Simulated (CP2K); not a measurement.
# doublet [BCNF2]+: levels of theory compared

Aim: a comparison of 3 runs (AM1, PM3, PM6) of doublet [BCNF2]+. 

The calculation is run with CP2K 2026.2.

5 further runs of the same task are left out: 2 that didn't finish, 3 set aside as unsound or not needed. Runs told in other sessions of the task aren't counted.

## (1) The molecule

[BCNF2]+ has 5 atoms, charge +1, and is taken as a doublet. SMILES of the parent species: `N#CB(F)F`. The shape is that of a PBE0-D4/def2-TZVP optimisation. That shape belongs to the parent species and isn't relaxed for this state.

Bond lengths: N1–C2 1.150 Å, C2–B3 1.543 Å, B3–F4 1.306 Å, B3–F5 1.306 Å. Angles: N1–C2–B3 180.0°, C2–B3–F4 119.9°, C2–B3–F5 119.9°, F4–B3–F5 120.2°.

## (2) The energy at AM1 (run 1)

The input, molecule.inp:

```
&GLOBAL
    PROJECT_NAME molecule
    RUN_TYPE ENERGY
    PRINT_LEVEL MEDIUM
&END GLOBAL

&FORCE_EVAL
    METHOD QUICKSTEP
    &DFT
        CHARGE 1
        MULTIPLICITY 2
        UKS T
        &QS
            METHOD AM1
            EPS_DEFAULT 1.0E-10
            &SE
                &COULOMB
                    CUTOFF [angstrom] 50
                    RC_RANGE [angstrom] 0
                &END COULOMB
                &EXCHANGE
                    CUTOFF [angstrom] 50
                    RC_RANGE [angstrom] 0
                &END EXCHANGE
            &END SE
        &END QS
        # cluster boundary conditions
        &POISSON
            PERIODIC NONE
            POISSON_SOLVER ANALYTIC
        &END POISSON
        &SCF
            SCF_GUESS ATOMIC
            EPS_SCF 1.0E-07
            MAX_SCF 40
            &OT ON
                MINIMIZER CG
                PRECONDITIONER FULL_SINGLE_INVERSE
            &END OT
            &OUTER_SCF
                EPS_SCF 1.0E-07
                MAX_SCF 10
            &END OUTER_SCF
        &END SCF
        # extra output
        &PRINT
            &MOMENTS
                PERIODIC F
                REFERENCE COM
                MAX_MOMENT 1
            &END MOMENTS
            &MO_CUBES
                NLUMO 3
                NHOMO -1
                WRITE_CUBE F
            &END MO_CUBES
            &HIRSHFELD OFF
            &END HIRSHFELD
        &END PRINT
    &END DFT
    # atoms, cell and kinds
    &SUBSYS
        &CELL
            ABC [angstrom] 10.2 11.1 9.7
            PERIODIC NONE
        &END CELL
        &COORD
            N      4.016850     7.083800     5.721450
            C      4.412550     6.098900     5.279750
            B      4.943950     4.776700     4.686650
            F      6.183150     4.421300     4.894250
            F      4.153250     4.016200     3.978550
        &END COORD
    &END SUBSYS
&END FORCE_EVAL
```

Launch:

```sh
OMP_NUM_THREADS=1 cp2k.psmp molecule.inp > molecule.out
```

Log:

```text
CP2K| version string:                                       CP2K version 2026.2
[...]
 GLOBAL| Method name                                                        CP2K
[...]
 GLOBAL| Run type                                                         ENERGY
[...]
                             - Atoms:                                          5
[...]
                             - Spherical basis functions:                     20
[...]
 Number of electrons:                                                         13
[...]
     1 OT CG       0.80E-01    0.0     0.22772364       -45.1872810108 -4.52E+01
[...]
    33 OT CG       0.38E+00    0.0     0.00000009       -50.1493163926 -1.77E-12
  *** SCF run converged in    33 steps ***
  Core-core repulsion energy [eV]:                           1603.25717591876605
  Core Hamiltonian energy [eV]:                             -2211.19316286948469
  Two-electron integral energy [eV]:                        -1513.39262310303548
  Electronic energy [eV]:                                   -2967.88947442100198
  Total energy [eV]:                                        -1364.63229850223638
  Atomic reference energy [eV]:                              1371.35540678457187
  Heat of formation [kcal/mol]:                               155.03857240751526
[...]
 SE_DIPOLE| Moment [Debye]          1.49093114      -3.70938105      -1.66378126
 SE_DIPOLE| Derivative [a.u.]       0.00000000       0.00000000       0.00000000
 *** WARNING in qs_scf_post_se.F:140 :: Printing of MO cube files not ***
 *** implemented for Semi-Empirical method.                           ***
 ENERGY| Total FORCE_EVAL ( QS ) energy [hartree]            -50.149316392574519
[...]
```

Wall time 1.7 s (1 thread of Arm Neoverse V1, shared host).

## (3) The energy at PM3 (run 2)

The input, molecule.xyz:

```xyz
5

N     -0.715100     1.789700     0.801000
C     -0.319400     0.804800     0.359300
B      0.212000    -0.517400    -0.233800
F      1.451200    -0.872800    -0.026200
F     -0.578700    -1.277900    -0.941900
```

The input, gas.inp:

```
&GLOBAL
    PROJECT_NAME gas
    RUN_TYPE ENERGY
    PRINT_LEVEL MEDIUM
&END GLOBAL
&FORCE_EVAL
    METHOD Quickstep
    &DFT
        CHARGE 1
        MULTIPLICITY 2
        UKS T
        ! Quickstep
        &QS
            METHOD PM3
            EPS_DEFAULT 1.0E-10
            &SE
                &COULOMB
                    CUTOFF [angstrom] 50
                    RC_RANGE [angstrom] 0
                &END COULOMB
                &EXCHANGE
                    CUTOFF [angstrom] 50
                    RC_RANGE [angstrom] 0
                &END EXCHANGE
            &END SE
        &END QS
        &POISSON
            PERIODIC NONE
            POISSON_SOLVER ANALYTIC
        &END POISSON
        &SCF
            SCF_GUESS ATOMIC
            EPS_SCF 1.0E-07
            MAX_SCF 40
            &OT
                MINIMIZER DIIS
                PRECONDITIONER FULL_ALL
            &END OT
            &OUTER_SCF
                EPS_SCF 1.0E-07
                MAX_SCF 8
            &END OUTER_SCF
        &END SCF
        &PRINT
            &MOMENTS
                PERIODIC F
                REFERENCE COM
                MAX_MOMENT 1
            &END MOMENTS
            &MO_CUBES
                NLUMO 5
                NHOMO -1
                WRITE_CUBE F
            &END MO_CUBES
            &HIRSHFELD OFF
            &END HIRSHFELD
        &END PRINT
    &END DFT
    &SUBSYS
        &CELL
            ABC 18.2 19.1 17.7
            PERIODIC NONE
        &END CELL
        &TOPOLOGY
            COORD_FILE_NAME molecule.xyz
            COORD_FILE_FORMAT XYZ
            &CENTER_COORDINATES
            &END CENTER_COORDINATES
        &END TOPOLOGY
    &END SUBSYS
&END FORCE_EVAL
```

Launch:

```sh
OMP_NUM_THREADS=1 cp2k.psmp -i gas.inp -o gas.out
```

Log:

```text
CP2K| version string:                                       CP2K version 2026.2
[...]
 GLOBAL| Method name                                                        CP2K
[...]
 GLOBAL| Run type                                                         ENERGY
[...]
                             - Atoms:                                          5
[...]
                             - Spherical basis functions:                     20
[...]
 Number of electrons:                                                         13
[...]
     1 OT DIIS     0.15E+00    0.0     0.20866932       -40.7124112281 -4.07E+01
[...]
    24 OT DIIS     0.15E+00    0.0     0.00000006       -44.4588118091 -1.62E-11
  *** SCF run converged in    24 steps ***
  Core-core repulsion energy [eV]:                           1483.52552782461566
  Core Hamiltonian energy [eV]:                             -2035.44786300891747
  Two-electron integral energy [eV]:                        -1315.72691751692673
  Electronic energy [eV]:                                   -2693.31132176738083
  Total energy [eV]:                                        -1209.78579394276517
  Atomic reference energy [eV]:                              1215.82130228457163
  Heat of formation [kcal/mol]:                               139.18213983342716
[...]
 SE_DIPOLE| Moment [Debye]          2.71980789      -6.76790587      -3.03544470
 SE_DIPOLE| Derivative [a.u.]       0.00000000       0.00000000       0.00000000
 *** WARNING in qs_scf_post_se.F:140 :: Printing of MO cube files not ***
 *** implemented for Semi-Empirical method.                           ***
 ENERGY| Total FORCE_EVAL ( QS ) energy [hartree]            -44.458811809061302
[...]
```

Wall time 1.2 s (1 thread of Arm Neoverse V1, shared host).

## (4) A single-point energy at PM6 (run 3)

The input, mol.inp:

```
&FORCE_EVAL
 METHOD Quickstep
 &DFT
  CHARGE 1
  MULTIPLICITY 2
  SPIN_POLARIZED T
  &QS
   METHOD PM6
   EPS_DEFAULT 1.0E-10
   &SE
    &COULOMB
     CUTOFF [angstrom] 50
     RC_RANGE [angstrom] 0
    &END COULOMB
    &EXCHANGE
     CUTOFF [angstrom] 50
     RC_RANGE [angstrom] 0
    &END EXCHANGE
   &END SE
  &END QS
  # cluster boundary conditions
  &POISSON
   PERIODIC NONE
   POISSON_SOLVER ANALYTIC
  &END POISSON
  # self-consistent field
  &SCF
   SCF_GUESS ATOMIC
   EPS_SCF 1.0E-06
   MAX_SCF 100
   &DIAGONALIZATION
    ALGORITHM STANDARD
   &END DIAGONALIZATION
   &MIXING
    METHOD DIRECT_P_MIXING
    ALPHA 0.4
   &END MIXING
  &END SCF
  &PRINT
   &MOMENTS
    PERIODIC F
    REFERENCE COM
    MAX_MOMENT 1
   &END MOMENTS
   &MO ON
    ENERGIES T
    OCCUPATION_NUMBERS T
    NDIGITS 6
    &EACH
     QS_SCF 0
    &END EACH
    ADD_LAST NUMERIC
   &END MO
   &HIRSHFELD OFF
   &END HIRSHFELD
  &END PRINT
 &END DFT
 # atoms, cell and kinds
 &SUBSYS
  # vacuum box
  &CELL
   ABC [angstrom] 14.2 15.1 13.7
   PERIODIC NONE
  &END CELL
  &COORD
   N      6.016850     9.083800     7.721450
   C      6.412550     8.098900     7.279750
   B      6.943950     6.776700     6.686650
   F      8.183150     6.421300     6.894250
   F      6.153250     6.016200     5.978550
  &END COORD
 &END SUBSYS
&END FORCE_EVAL

&GLOBAL
 PROJECT_NAME mol
 RUN_TYPE ENERGY
 PRINT_LEVEL MEDIUM
&END GLOBAL
```

Launch:

```sh
OMP_NUM_THREADS=1 cp2k.psmp -i mol.inp > mol.out 2>&1
```

Log:

```text
CP2K| version string:                                       CP2K version 2026.2
[...]
 GLOBAL| Method name                                                        CP2K
[...]
 GLOBAL| Run type                                                         ENERGY
[...]
                             - Atoms:                                          5
[...]
                             - Spherical basis functions:                     20
[...]
 Number of electrons:                                                         13
[...]
     1 P_Mix/Diag. 0.40E+00    0.0     0.43889054       -42.4808588060 -4.25E+01
[...]
    20 DIIS/Diag.  0.15E-06    0.0     0.00000055       -47.4053824674 -2.48E-11
  *** SCF run converged in    20 steps ***
  Core-core repulsion energy [eV]:                           1519.41245658223670
  Core Hamiltonian energy [eV]:                             -2111.54017148028606
  Two-electron integral energy [eV]:                        -1395.67668857929607
  Electronic energy [eV]:                                   -2809.37851576993398
  Total energy [eV]:                                        -1289.96605918769728
  Atomic reference energy [eV]:                              1295.83831528457199
  Heat of formation [kcal/mol]:                               135.41745333223724
[...]
 SE_DIPOLE| Moment [Debye]          2.07636174      -5.16651990      -2.31724772
 SE_DIPOLE| Derivative [a.u.]       0.00000000       0.00000000       0.00000000
 ENERGY| Total FORCE_EVAL ( QS ) energy [hartree]            -47.405382467415144
[...]
```

It took 0.28 s on 1 thread of Arm Neoverse V1, shared host.

## (5) All runs side by side

| run | level | cell | vacuum round the molecule | energy (Eh) | heat of formation (kcal/mol) | wall time |
| --- | --- | --- | --- | --- | --- | --- |
| 1 | AM1 | (10.2, 11.1, 9.7) | 4 | -50.149316 | 155.0 | 1.7 s |
| 2 | PM3 | (18.2, 19.1, 17.7) | 8 | -44.458812 | 139.2 | 1.2 s |
| 3 | PM6 | (14.2, 15.1, 13.7) | 6 | -47.405382 | 135.4 | 0.28 s |

## (6) Outcome

| quantity | value |
| --- | --- |
| run 3: total energy | -47.40538 Eh |
| run 3: HOMO energy (highest over α and β) | -20.28 eV |
| run 3: heat of formation | 135.4 kcal/mol |

What this shows: Force-field and semi-empirical energies have zeros of their own, so their totals don't compare. All runs together took 3.2 s, the longest 1.7 s.
